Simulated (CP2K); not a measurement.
# IPEA1-xTB run of C2H4GeO2 (SMILES O=C[C](=O)[GeH3])

What is the energy difference between two shapes of C2H4GeO2 at IPEA1-xTB? 

The results are computed with CP2K 2026.2.

2 further runs of the same task are left out: 1 that didn't finish, 1 set aside as unsound or not needed.

### Step 1. The system as given

C2H4GeO2 has 9 atoms, charge 0, and is taken as a singlet. As SMILES, `O=C[C](=O)[GeH3]`. The shape comes from GFN2-xTB, which is rough for such elements, and wasn't checked as a minimum. This is one conformer, not always the lowest.

Bond lengths: O1–C2 1.199 Å, C2–C3 1.515 Å, C3–O4 1.201 Å, C3–Ge5 1.999 Å, C2–H6 1.102 Å, Ge5–H7 1.490 Å, Ge5–H8 1.491 Å, Ge5–H9 1.489 Å. Some angles: O1–C2–C3 118.4°, C2–C3–O4 123.4°, C2–C3–Ge5 109.3°, O4–C3–Ge5 127.3°, O1–C2–H6 123.4°, C3–C2–H6 118.2°, C3–Ge5–H7 110.0°, C3–Ge5–H8 108.0°, C3–Ge5–H9 110.2°, H7–Ge5–H8 109.8°.

### Step 2. Energy and forces at IPEA1-xTB

File run.inp:

```
&FORCE_EVAL
  METHOD QS
  &DFT
    # Quickstep
    &QS
      METHOD XTB
      EPS_DEFAULT 1.0E-10
      &XTB
        GFN_TYPE TBLITE
        &TBLITE
          METHOD IPEA1
        &END TBLITE
        CHECK_ATOMIC_CHARGES F
      &END XTB
    &END QS
    &POISSON
      PERIODIC NONE
      POISSON_SOLVER ANALYTIC
    &END POISSON
    # SCF settings
    &SCF
      SCF_GUESS ATOMIC
      EPS_SCF 1.0E-06
      MAX_SCF 150
      ADDED_MOS 8
      &DIAGONALIZATION
        ALGORITHM STANDARD
      &END DIAGONALIZATION
      &MIXING
        METHOD DIRECT_P_MIXING
        ALPHA 0.4
      &END MIXING
      &SMEAR ON
        METHOD FERMI_DIRAC
        ELECTRONIC_TEMPERATURE [K] 300
      &END SMEAR
    &END SCF
    # extra output
    &PRINT
      &MOMENTS
        PERIODIC F
        REFERENCE COM
        MAX_MOMENT 1
      &END MOMENTS
      &MO ON
        ENERGIES T
        OCCUPATION_NUMBERS T
        NDIGITS 6
        &EACH
          QS_SCF 0
        &END EACH
        ADD_LAST NUMERIC
      &END MO
      &HIRSHFELD OFF
      &END HIRSHFELD
    &END PRINT
  &END DFT
  &SUBSYS
    # vacuum box
    &CELL
      ABC 20.6 19.2 19.7
      PERIODIC NONE
    &END CELL
    &COORD
      SCALED T
      O    0.59136092   0.51927786   0.53639340
      C    0.57772015   0.55077474   0.48578376
      C    0.50873811   0.54630443   0.45946497
      O    0.49128180   0.57257943   0.40722944
      Ge   0.45531626   0.48961536   0.52365076
      H    0.61278180   0.58287578   0.45740051
      H    0.48094053   0.41712422   0.52708223
      H    0.38721820   0.48877526   0.49799391
      H    0.45694102   0.52100495   0.59277056
    &END COORD
  &END SUBSYS
  &PRINT
    &FORCES ON
    &END FORCES
  &END PRINT
&END FORCE_EVAL
&GLOBAL
  PROJECT_NAME run
  RUN_TYPE ENERGY_FORCE
  PRINT_LEVEL MEDIUM
&END GLOBAL
```

Launch:

```sh
$ OMP_NUM_THREADS=1 cp2k.psmp run.inp > run.out
```

The log of the run:

```text
CP2K| version string:                                       CP2K version 2026.2
[...]
 GLOBAL| Method name                                                        CP2K
[...]
 GLOBAL| Run type                                                   ENERGY_FORCE
[...]
                             - Atoms:                                          9
[...]
                             - Spherical basis functions:                     37
[...]
 Number of electrons:                                                         28
[...]
  *** SCF run converged in    18 steps ***
[...]
  Fermi energy:                                                -0.40762679402161
[...]
 TB_DIPOLE| Moment [Debye]          1.71658218       0.81481385      -0.34445292
 TB_DIPOLE| Derivative [a.u.]       0.00000000       0.00000000       0.00000000
[...]
 ENERGY| Total FORCE_EVAL ( QS ) energy [hartree]            -18.702360280937903
 FORCES| Atomic forces [hartree/bohr]
 FORCES|   Atom     x               y               z               |f|
 FORCES|      1 -1.33041136E-03 -3.77126186E-03  5.53647923E-03   6.82971542E-03
 FORCES|      2  5.40613196E-03  3.34416447E-03 -2.65737919E-03   6.88994651E-03
 FORCES|      3 -1.94200464E-03  7.03501273E-04 -2.54018155E-03   3.27396066E-03
 FORCES|      4 -3.96578268E-03 -1.74831473E-03  1.78264239E-03   4.68634725E-03
 FORCES|      5  7.69679259E-03  5.28350687E-03 -5.42492712E-03   1.07974949E-02
 FORCES|      6 -5.69596428E-04 -2.88065545E-04 -1.20359014E-04   6.49544565E-04
 FORCES|      7 -2.51060574E-03  7.09646759E-04  2.07116299E-03   3.33113432E-03
 FORCES|      8 -1.39377497E-03 -1.51616025E-03  1.05842013E-03   2.31551371E-03
 FORCES|      9 -1.39074874E-03 -2.71701698E-03  2.94142129E-04   3.06641206E-03
 FORCES| Sum    -8.45677695E-17  5.06539255E-16 -7.71897737E-16
 FORCES| Total atomic force                                       9.27124501E-16
[...]
```

It took 0.28 s on 1 thread of Arm Neoverse V1, shared host.

### Step 3. The distorted shape at the same level

File mol.inp:

```
&FORCE_EVAL
 METHOD Quickstep
 &DFT
  &QS
   METHOD XTB
   EPS_DEFAULT 1.0E-10
   &XTB
    GFN_TYPE TBLITE
    &TBLITE
     METHOD IPEA1
    &END TBLITE
    CHECK_ATOMIC_CHARGES F
   &END XTB
  &END QS
  &POISSON
   PERIODIC NONE
   POISSON_SOLVER ANALYTIC
  &END POISSON
  &SCF
   SCF_GUESS ATOMIC
   EPS_SCF 1.0E-06
   MAX_SCF 150
   ADDED_MOS 8
   &DIAGONALIZATION
    ALGORITHM STANDARD
   &END DIAGONALIZATION
   &MIXING
    METHOD DIRECT_P_MIXING
    ALPHA 0.4
   &END MIXING
   &SMEAR ON
    METHOD FERMI_DIRAC
    ELECTRONIC_TEMPERATURE [K] 300
   &END SMEAR
  &END SCF
  &PRINT
   &MOMENTS
    PERIODIC F
    REFERENCE COM
    MAX_MOMENT 1
   &END MOMENTS
   &MO ON
    ENERGIES T
    OCCUPATION_NUMBERS T
    NDIGITS 6
    &EACH
     QS_SCF 0
    &END EACH
    ADD_LAST NUMERIC
   &END MO
   &HIRSHFELD OFF
   &END HIRSHFELD
  &END PRINT
 &END DFT
 &SUBSYS
  &CELL
   ABC 20.7 19.2 19.6
   PERIODIC NONE
  &END CELL
  &COORD
   SCALED T
   O    0.58928024   0.51752599   0.53791120
   C    0.57663966   0.55222089   0.48558487
   C    0.50835014   0.54559464   0.45949747
   O    0.49110459   0.57287266   0.40766528
   Ge   0.45429179   0.48865630   0.52566094
   H    0.61362014   0.58315359   0.45858758
   H    0.48108063   0.41684641   0.52797395
   H    0.38637986   0.48891641   0.49827344
   H    0.45533367   0.51922823   0.59233472
  &END COORD
 &END SUBSYS
 &PRINT
  &FORCES ON
  &END FORCES
 &END PRINT
&END FORCE_EVAL
&GLOBAL
 PROJECT_NAME mol
 RUN_TYPE ENERGY_FORCE
 PRINT_LEVEL MEDIUM
&END GLOBAL
```

Launch:

```sh
$ OMP_NUM_THREADS=1 cp2k.psmp -i mol.inp -o mol.out
```

The log of the run:

```text
CP2K| version string:                                       CP2K version 2026.2
[...]
 GLOBAL| Method name                                                        CP2K
[...]
 GLOBAL| Run type                                                   ENERGY_FORCE
[...]
                             - Atoms:                                          9
[...]
                             - Spherical basis functions:                     37
[...]
 Number of electrons:                                                         28
[...]
  *** SCF run converged in    19 steps ***
[...]
  Fermi energy:                                                -0.41661963352836
[...]
 TB_DIPOLE| Moment [Debye]          1.72774759       0.92013398      -0.45097015
 TB_DIPOLE| Derivative [a.u.]       0.00000000       0.00000000       0.00000000
[...]
 ENERGY| Total FORCE_EVAL ( QS ) energy [hartree]            -18.695659440985867
 FORCES| Atomic forces [hartree/bohr]
 FORCES|   Atom     x               y               z               |f|
 FORCES|      1 -1.33251259E-02  3.87353690E-02 -5.35298296E-02   6.74049734E-02
 FORCES|      2  2.26179363E-02 -4.53720197E-02  5.88897780E-02   7.77058374E-02
 FORCES|      3 -3.48082985E-03  4.33322791E-03  5.97062395E-03   8.15729066E-03
 FORCES|      4 -9.22873991E-03 -1.55655765E-03 -4.79249723E-03   1.05147773E-02
 FORCES|      5  9.29425444E-03 -2.42323560E-03 -4.49648191E-02   4.59792366E-02
 FORCES|      6 -7.54106034E-03 -2.25245571E-03  3.41699118E-03   8.58003359E-03
 FORCES|      7 -3.58174679E-03 -8.96719527E-04  1.78381600E-03   4.10061160E-03
 FORCES|      8  5.17539114E-03 -2.48396197E-03  2.53342911E-03   6.27479111E-03
 FORCES|      9  6.99209841E-05  1.19163532E-02  3.06925077E-02   3.29246775E-02
 FORCES| Sum     5.87637577E-17 -3.93782229E-16 -2.35922393E-16
 FORCES| Total atomic force                                       4.62792609E-16
[...]
```

Wall time 0.28 s (1 thread of Arm Neoverse V1, shared host).

### Step 4. Summary of results

At IPEA1-xTB:

| quantity | value |
| --- | --- |
| first shape: total energy | -18.70236 Eh |
| first shape: dipole moment (from atomic charges alone) | 1.93 D |
| first shape: HOMO energy | -12.30 eV |
| first shape: LUMO energy | -10.20 eV |
| first shape: HOMO–LUMO gap | 2.10 eV |
| first shape: largest force on an atom | 0.555 eV/Å |
| distorted shape: total energy | -18.69566 Eh |
| distorted shape: dipole moment (from atomic charges alone) | 2.01 D |
| distorted shape: HOMO energy | -12.42 eV |
| distorted shape: LUMO energy | -10.44 eV |
| distorted shape: HOMO–LUMO gap | 1.98 eV |
| distorted shape: largest force on an atom | 3.996 eV/Å |
| energy change with the atoms displaced | 0.182 eV |

In words: With the atoms displaced the energy rises by 0.18 eV (17.6 kJ/mol). The first shape isn't relaxed at this level, so the change isn't measured from a minimum. The largest force (first shape) is 0.56 eV/Å: the shape isn't a stationary point for this species at this level. The dipole (first shape) comes from point charges on the atoms alone, without atomic dipoles, so it is partial. The dipole (distorted shape) comes from point charges on the atoms alone, without atomic dipoles, so it is partial.
